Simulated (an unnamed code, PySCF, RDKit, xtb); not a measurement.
# CH5NSZn: from the formula to a structure, part 2 of 3

Task: start from the formula CH5NSZn, draw up candidate structures, narrow them down in stages, and characterise the one that lies lowest at 298.15 K.

xtb, the unnamed code and PySCF; isolated molecules. Earlier steps stand in the parts before.

## (7) After refinement

```
 label     spin  r2SCAN-D4/def2-SVP (kcal/mol)  B3LYP-D3(BJ)/def2-SVP, relaxed (kcal/mol)  time                                  note
 c709a  singlet                            0.1                                        0.0  18 s                                      
 c745a  singlet                            3.5                                        1.2  17 s                                      
 c468a  singlet                            0.0                                        4.6  17 s  rearranged to [CH2]1[NH2][ZnH][S]1 ‡
 c300a  singlet                           11.4                                       11.9  24 s                                      
 c572b  singlet                            9.8                                       12.5  58 s                                      
c904ar  singlet                            8.1                                       13.8  62 s     rearranged to [CH3][Zn][S][NH2] ‡
```

‡ marks the bonded skeleton alone, with all bonds drawn single: no Lewis structure was assigned that passes a check against the bond lengths.

c709a: Bond lengths: C1–S3 1.845 Å, N2–Zn4 1.828 Å, S3–Zn4 2.183 Å, C1–H5 1.099 Å, C1–H6 1.099 Å, C1–H7 1.099 Å, N2–H8 1.020 Å, N2–H9 1.020 Å. Some angles: C1–S3–Zn4 100.8°, N2–Zn4–S3 174.1°, S3–C1–H5 112.1°, S3–C1–H6 112.1°, S3–C1–H7 106.6°, Zn4–N2–H8 116.9°, Zn4–N2–H9 116.9°, H5–C1–H6 109.5°, H5–C1–H7 108.2°, H6–C1–H7 108.2°.

c745a: Bond lengths: C1–N2 1.449 Å, N2–Zn4 1.818 Å, S3–Zn4 2.184 Å, C1–H5 1.108 Å, C1–H6 1.112 Å, C1–H7 1.103 Å, N2–H8 1.017 Å, S3–H9 1.355 Å. Some angles: C1–N2–Zn4 125.7°, N2–Zn4–S3 175.2°, C1–N2–H8 112.0°, Zn4–N2–H8 118.0°, N2–C1–H5 112.0°, N2–C1–H6 114.7°, N2–C1–H7 110.6°, Zn4–S3–H9 93.2°, H5–C1–H6 106.6°, H5–C1–H7 106.1°.

c468a: Bond lengths: C1–N2 1.483 Å, C1–S3 1.836 Å, N2–Zn4 2.266 Å, S3–Zn4 2.270 Å, C1–H5 1.103 Å, C1–H6 1.101 Å, N2–H7 1.022 Å, N2–H8 1.023 Å, Zn4–H9 1.550 Å. Some angles: C1–N2–Zn4 91.2°, N2–C1–S3 107.2°, C1–S3–Zn4 82.8°, N2–Zn4–S3 72.4°, C1–N2–H7 109.9°, C1–N2–H8 112.8°, Zn4–N2–H7 104.1°, Zn4–N2–H8 130.2°, N2–C1–H5 112.9°, N2–C1–H6 107.7°.

c300a: Bond lengths: C1–N2 1.271 Å, N2–Zn4 2.193 Å, S3–Zn4 2.263 Å, C1–H5 1.102 Å, C1–H6 1.101 Å, N2–H7 1.025 Å, Zn4–H8 1.562 Å, S3–H9 1.355 Å. Angles: C1–N2–Zn4 121.8°, N2–Zn4–S3 99.5°, C1–N2–H7 114.3°, Zn4–N2–H7 123.5°, N2–C1–H5 123.3°, N2–C1–H6 117.6°, N2–Zn4–H8 109.3°, S3–Zn4–H8 151.0°, Zn4–S3–H9 93.0°, H5–C1–H6 119.1°.

## (8) Vibrations and thermal terms

The lowest few in one piece go on as finalists (c300a, c572b, c904ar drop out). Harmonic vibrations at B3LYP-D3(BJ)/def2-SVP test each finalist and give the zero-point energy and the thermal terms. The first, c709a:

The input, input.yaml:

```yaml
crystal:
  periodic: [false, false, false]
  atoms:
    - {symbol: C, position_ang: [1.678534, 1.487530, -1.020535]}
    - {symbol: N, position_ang: [-2.641060, 0.269294, 0.639532]}
    - {symbol: S, position_ang: [0.130312, 1.404562, -2.021381]}
    - {symbol: Zn, position_ang: [-1.307056, 0.784420, -0.499347]}
    - {symbol: H, position_ang: [1.949235, 0.510226, -0.595941]}
    - {symbol: H, position_ang: [1.610186, 2.231503, -0.214000]}
    - {symbol: H, position_ang: [2.479993, 1.797607, -1.706194]}
    - {symbol: H, position_ang: [-2.874607, 0.911597, 1.396191]}
    - {symbol: H, position_ang: [-2.564439, -0.661893, 1.047832]}
basis:
  gaussian: {orbitals: def2-SVP}
hamiltonian: {xc: {name: B3LYP}, dispersion: d3bj}
scf: {lower_state_search: "off"}
phonons: {}
```

Launch:

```console
$ dft run input.yaml --threads 2 --pin off --max-ram 4350MiB --events-out events.jsonl --progress --plain --runs-dir runs
```

What it wrote (excerpt; [...] marks lines left out):

```text
Warning: RAYON_NUM_THREADS=2 ignored (pool sized by the plan → 2); use --threads N
Functional definition: B3LYP
  name "B3LYP"
[...]
1084 factors; integrals over basis functions are off by at most 2.9e-4 eV
[...]
mean field -61854.01265709 eV, -2273.0930389926 hartree, gradient 2.3e-6 eV, S^2 0.000000; 0 other end points of the search recorded, 0 dependent functions left out
[...]
Atom 7 at    -2.874607     0.911597     1.396191 Å, force     0.000048    -0.000335     0.000812 eV/Å
Atom 8 at    -2.564439    -0.661893     1.047832 Å, force    -0.000041     0.001119     0.000311 eV/Å
Dipole moment:     0.178939    -0.073282     0.490213 e Å
Vibrations: 90.24 102.50 117.65 143.58 190.16 365.77 408.25 673.91 695.95 732.31 948.83 968.03 1334.84 1458.84 1458.86 1534.92 3040.83 3137.16 3141.79 3515.01 3600.20 cm⁻¹, zero-point energy 1.714678 eV
Checks for a lower state left out: stability, starts, cluster_reference, orbital_swaps, neighbouring_geometries, increment
```

It took 79 s on 2 threads of Arm Neoverse V2, shared host.

## (9) Zero-point energy and free-energy terms

At 298.15 K and 1 atm, ideal gas, rigid rotor and harmonic oscillator:

```
label                  SMILES     spin  point group  lowest mode (cm⁻¹)  zero-point (kcal/mol)  G − E (kcal/mol)
c709a           C[S][Zn][NH2]  singlet           Cs                  90                   39.5              19.3
c745a           C[NH][Zn][SH]  singlet           C1                  77                   38.7              18.1
c468a  [CH2]1[NH2][ZnH][S]1 ‡  singlet           C1                 136                   39.7              20.5
```

Chiral structures get −RT ln 2 for their mirror image.

‡ marks the bonded skeleton alone, with all bonds drawn single: no Lewis structure was assigned that passes a check against the bond lengths.

## (10) Last filter: a higher level

Single points at CCSD(T)/def2-SVP + MP2/def2-TZVPP - MP2/def2-SVP on the refined geometries decide the order.

c709a, CCSD(T)/def2-SVP:

Edit input.yaml of step 8 so:

```diff
@@ -4,3 +4,3 @@
     - {symbol: C, position_ang: [1.678534, 1.487530, -1.020535]}
-    - {symbol: N, position_ang: [-2.641060, 0.269294, 0.639532]}
+    - {symbol: "N", position_ang: [-2.641060, 0.269294, 0.639532]}
     - {symbol: S, position_ang: [0.130312, 1.404562, -2.021381]}
@@ -13,5 +13,6 @@
 basis:
-  gaussian: {orbitals: def2-SVP}
-hamiltonian: {xc: {name: B3LYP}, dispersion: d3bj}
-scf: {lower_state_search: "off"}
-phonons: {}
+  gaussian:
+    orbitals: def2-SVP
+correlation:
+  method: ccsd_t
+  frozen_orbitals: {Zn: 5, H: 0, S: 5, "N": 1, C: 1}
```

Launch:

```console
$ dft run input.yaml --threads 2 --pin off --max-ram 4350MiB --events-out events.jsonl --progress --plain --runs-dir runs
```

What it wrote (excerpt; [...] marks lines left out):

```text
Warning: RAYON_NUM_THREADS=2 ignored (pool sized by the plan → 2); use --threads N
Functional definition: HF
  name "HF"
[...]
1010 factors; integrals over basis functions are off by at most 8.5e-4 eV
[...]
mean field -61773.76961664 eV, -2270.1441616465 hartree, gradient 1.9e-6 eV, S^2 0.000000; 0 other end points of the search recorded, 0 dependent functions left out
12 core orbitals not correlated: weight in the atoms' cores, before any rotation towards them, 1.000 or more for the frozen orbitals, at most 0.000 for the correlated occupied ones
reference -61773.76961664 eV, -2270.1441616465 hartree; 20, 20 occupied and 70, 70 virtual orbitals, 1010 factors
second order -22.32164131 eV of doubles, -0.00000000 eV of singles
cycle   1  -21.86253576 eV  change    4.6e-1 eV  update   1.2e-1
[...]
cycle  10  -22.65021142 eV  change   -2.7e-5 eV  update   2.7e-5
perturbative correction -0.66096997 eV, -0.0242901982 hartree
Total energy: -61797.08079803 eV, -2271.0008317617 hartree
```

Run time: 9.9 s. Hardware: 2 threads of Arm Neoverse V2, shared host.

## (11) c709a at MP2/def2-TZVPP

Edit input.yaml of step 10 so:

```diff
@@ -14,5 +14,5 @@
   gaussian:
-    orbitals: def2-SVP
+    orbitals: def2-TZVPP
 correlation:
-  method: ccsd_t
+  method: mp2
   frozen_orbitals: {Zn: 5, H: 0, S: 5, "N": 1, C: 1}
```

Launch:

```console
$ dft run input.yaml --threads 2 --pin off --max-ram 4350MiB --events-out events.jsonl --progress --plain --runs-dir runs
```

What it wrote (excerpt; [...] marks lines left out):

```text
Warning: RAYON_NUM_THREADS=2 ignored (pool sized by the plan → 2); use --threads N
[... 2 set-up lines as earlier in the session ...]
[...]
1458 factors; integrals over basis functions are off by at most 9.8e-4 eV
[...]
mean field -61787.39769588 eV, -2270.6449843211 hartree, gradient 2.8e-6 eV, S^2 0.000000; 0 other end points of the search recorded, 0 dependent functions left out
12 core orbitals not correlated: weight in the atoms' cores, before any rotation towards them, 1.000 or more for the frozen orbitals, at most 0.000 for the correlated occupied ones
reference -61787.39769588 eV, -2270.6449843211 hartree; 20, 20 occupied and 206, 206 virtual orbitals, 1458 factors
second order -38.41563434 eV of doubles, -0.00000000 eV of singles
Total energy: -61825.81333022 eV, -2272.0567328441 hartree
```

Run time: 4.8 s. Hardware: 2 threads of Arm Neoverse V2, shared host.

## (12) c745a at CCSD(T)/def2-SVP

The input, input.yaml:

```yaml
crystal:
  periodic: [false, false, false]
  atoms:
    - {symbol: C, position_ang: [1.345001, 0.621409, -0.602704]}
    - {symbol: "N", position_ang: [-0.010826, 0.148713, -0.407004]}
    - {symbol: S, position_ang: [-3.332515, 2.372455, -0.517030]}
    - {symbol: Zn, position_ang: [-1.503135, 1.187561, -0.381323]}
    - {symbol: H, position_ang: [1.963495, -0.111041, -1.158683]}
    - {symbol: H, position_ang: [1.895620, 0.855406, 0.334219]}
    - {symbol: H, position_ang: [1.350569, 1.545315, -1.205600]}
    - {symbol: H, position_ang: [-0.037038, -0.737447, 0.090641]}
    - {symbol: H, position_ang: [-3.179031, 2.892997, 0.724695]}
basis:
  gaussian: {orbitals: def2-SVP}
correlation: {method: ccsd_t, frozen_orbitals: {Zn: 5, H: 0, S: 5, "N": 1, C: 1}}
```

Launch:

```console
$ dft run input.yaml --threads 2 --pin off --max-ram 4350MiB --events-out events.jsonl --progress --plain --runs-dir runs
```

What it wrote (excerpt; [...] marks lines left out):

```text
Warning: RAYON_NUM_THREADS=2 ignored (pool sized by the plan → 2); use --threads N
[... 2 set-up lines as earlier in the session ...]
[...]
1008 factors; integrals over basis functions are off by at most 1.2e-3 eV
[...]
mean field -61773.80613666 eV, -2270.1455037325 hartree, gradient 1.9e-6 eV, S^2 0.000000; 0 other end points of the search recorded, 0 dependent functions left out
12 core orbitals not correlated: weight in the atoms' cores, before any rotation towards them, 1.000 or more for the frozen orbitals, at most 0.000 for the correlated occupied ones
reference -61773.80613666 eV, -2270.1455037325 hartree; 20, 20 occupied and 70, 70 virtual orbitals, 1008 factors
second order -22.22485488 eV of doubles, -0.00000000 eV of singles
cycle   1  -21.81456364 eV  change    4.1e-1 eV  update   1.2e-1
[...]
cycle  10  -22.60494812 eV  change   -1.6e-5 eV  update   3.0e-5
perturbative correction -0.64852861 eV, -0.0238329870 hartree
Total energy: -61797.05961340 eV, -2271.0000532408 hartree
```

Wall time 9.6 s (2 threads of Arm Neoverse V2, shared host).

## (13) The ranking

Energies in kcal/mol from c709a; G adds the thermal terms to the CCSD(T)/def2-SVP + MP2/def2-TZVPP - MP2/def2-SVP energy.

```
label                  SMILES     spin  B3LYP-D3(BJ)/def2-SVP  HF/def2-SVP  MP2/def2-SVP  CCSD(T)/def2-SVP + MP2/def2-TZVPP - MP2/def2-SVP     G  share at equilibrium     T1
c709a           C[S][Zn][NH2]  singlet                    0.0          0.0           0.0                                               0.0   0.0                99.6 %  0.012
c745a           C[NH][Zn][SH]  singlet                    1.2         -0.8           1.4                                               4.5   3.3                 0.4 %  0.012
c468a  [CH2]1[NH2][ZnH][S]1 ‡  singlet                    4.6          4.6           4.3                                              11.5  12.7               < 0.1 %  0.011
```

‡ marks the bonded skeleton alone, with all bonds drawn single: no Lewis structure was assigned that passes a check against the bond lengths.

Lowest found: c709a, `C[S][Zn][NH2]`, a singlet of point group Cs. Bond lengths: C1–S3 1.845 Å, N2–Zn4 1.828 Å, S3–Zn4 2.183 Å, C1–H5 1.099 Å, C1–H6 1.099 Å, C1–H7 1.099 Å, N2–H8 1.020 Å, N2–H9 1.020 Å. Some angles: C1–S3–Zn4 100.8°, N2–Zn4–S3 174.1°, S3–C1–H5 112.1°, S3–C1–H6 112.1°, S3–C1–H7 106.6°, Zn4–N2–H8 116.9°, Zn4–N2–H9 116.9°, H5–C1–H6 109.5°, H5–C1–H7 108.2°, H6–C1–H7 108.2°.

```xyz
9

C     1.6785    1.4875   -1.0205
N    -2.6411    0.2693    0.6395
S     0.1303    1.4046   -2.0214
Zn   -1.3071    0.7844   -0.4993
H     1.9492    0.5102   -0.5959
H     1.6102    2.2315   -0.2140
H     2.4800    1.7976   -1.7062
H    -2.8746    0.9116    1.3962
H    -2.5644   -0.6619    1.0478
```

## (14) Density, orbitals and dipole (PBE0/def2-TZVPD)

The input, input.yaml:

```yaml
crystal:
  periodic: [false, false, false]
  atoms:
    - {symbol: C, position_ang: [1.678534, 1.487530, -1.020535]}
    - {symbol: N, position_ang: [-2.641060, 0.269294, 0.639532]}
    - {symbol: S, position_ang: [0.130312, 1.404562, -2.021381]}
    - {symbol: Zn, position_ang: [-1.307056, 0.784420, -0.499347]}
    - {symbol: H, position_ang: [1.949235, 0.510226, -0.595941]}
    - {symbol: H, position_ang: [1.610186, 2.231503, -0.214000]}
    - {symbol: H, position_ang: [2.479993, 1.797607, -1.706194]}
    - {symbol: H, position_ang: [-2.874607, 0.911597, 1.396191]}
    - {symbol: H, position_ang: [-2.564439, -0.661893, 1.047832]}
basis:
  gaussian:
    orbitals: def2-TZVPD
hamiltonian:
  xc: pbe0
output: {forces: true, orbitals: {seedname: orbitals}}
```

Launch:

```console
$ dft run input.yaml --threads 2 --pin off --max-ram 4350MiB --events-out events.jsonl --progress --plain --runs-dir runs
```

What it wrote (excerpt; [...] marks lines left out):

```text
Warning: RAYON_NUM_THREADS=2 ignored (pool sized by the plan → 2); use --threads N
Functional definition: PBE0
  name "PBE0"
[...]
1460 factors; their error is unknown
[...]
mean field -61852.63205529 eV, -2273.0423028123 hartree, gradient 2.9e-5 eV, S^2 0.000000; 0 other end points of the search recorded, 0 dependent functions left out
[...]
reference -61852.63210968 eV, -2273.0423048110 hartree; 32, 32 occupied and 184, 184 virtual orbitals, 1460 factors
[...]
Atom 4 at     1.949235     0.510226    -0.595941 Å, force    -0.124631     0.281489    -0.159601 eV/Å
Atom 5 at     1.610186     2.231503    -0.214000 Å, force    -0.027036    -0.215848    -0.269719 eV/Å
Atom 6 at     2.479993     1.797607    -1.706194 Å, force    -0.253640    -0.085784     0.160201 eV/Å
Atom 7 at    -2.874607     0.911597     1.396191 Å, force     0.078567    -0.209502    -0.275252 eV/Å
Atom 8 at    -2.564439    -0.661893     1.047832 Å, force    -0.025082     0.317289    -0.159419 eV/Å
Dipole moment:     0.212309    -0.058682     0.453883 e Å
```

Run time: 6.6 s. Hardware: 2 threads of Arm Neoverse V2, shared host; peak memory 0.63 GiB.

## (15) Frequencies after a tight-binding relaxation (GFN2-xTB)

The input, start.xyz:

```xyz
9
c709a
C      1.678534     1.487530    -1.020535
N     -2.641060     0.269294     0.639532
S      0.130312     1.404562    -2.021381
Zn    -1.307056     0.784420    -0.499347
H      1.949235     0.510226    -0.595941
H      1.610186     2.231503    -0.214000
H      2.479993     1.797607    -1.706194
H     -2.874607     0.911597     1.396191
H     -2.564439    -0.661893     1.047832
```

Launch:

```console
$ xtb start.xyz --gfn 2 --ohess tight
```

What it wrote (excerpt; [...] marks lines left out):

```text
[...]
         ::                     SUMMARY                     ::
         :::::::::::::::::::::::::::::::::::::::::::::::::::::
         :: total energy             -11.382097258294 Eh    ::
         :: gradient norm              0.000392597431 Eh/a0 ::
         :: HOMO-LUMO gap              2.708564802502 eV    ::
         ::.................................................::
         :: SCC energy               -11.484233522555 Eh    ::
         :: -> isotropic ES            0.060533194424 Eh    ::
         :: -> anisotropic ES          0.003037914154 Eh    ::
         :: -> anisotropic XC          0.009416236017 Eh    ::
         :: -> dispersion             -0.004324981730 Eh    ::
         :: repulsion energy           0.102136264261 Eh    ::
         :: add. restraining           0.000000000000 Eh    ::
         :: total charge              -0.000000000000 e     ::
         :::::::::::::::::::::::::::::::::::::::::::::::::::::
[...]
          | TOTAL ENERGY              -11.382097258299 Eh   |
          | TOTAL ENTHALPY            -11.312437627941 Eh   |
          | TOTAL FREE ENERGY         -11.354419830595 Eh   |
          | GRADIENT NORM               0.000392531457 Eh/α |
[...]
```

[end of part 2 of 3]
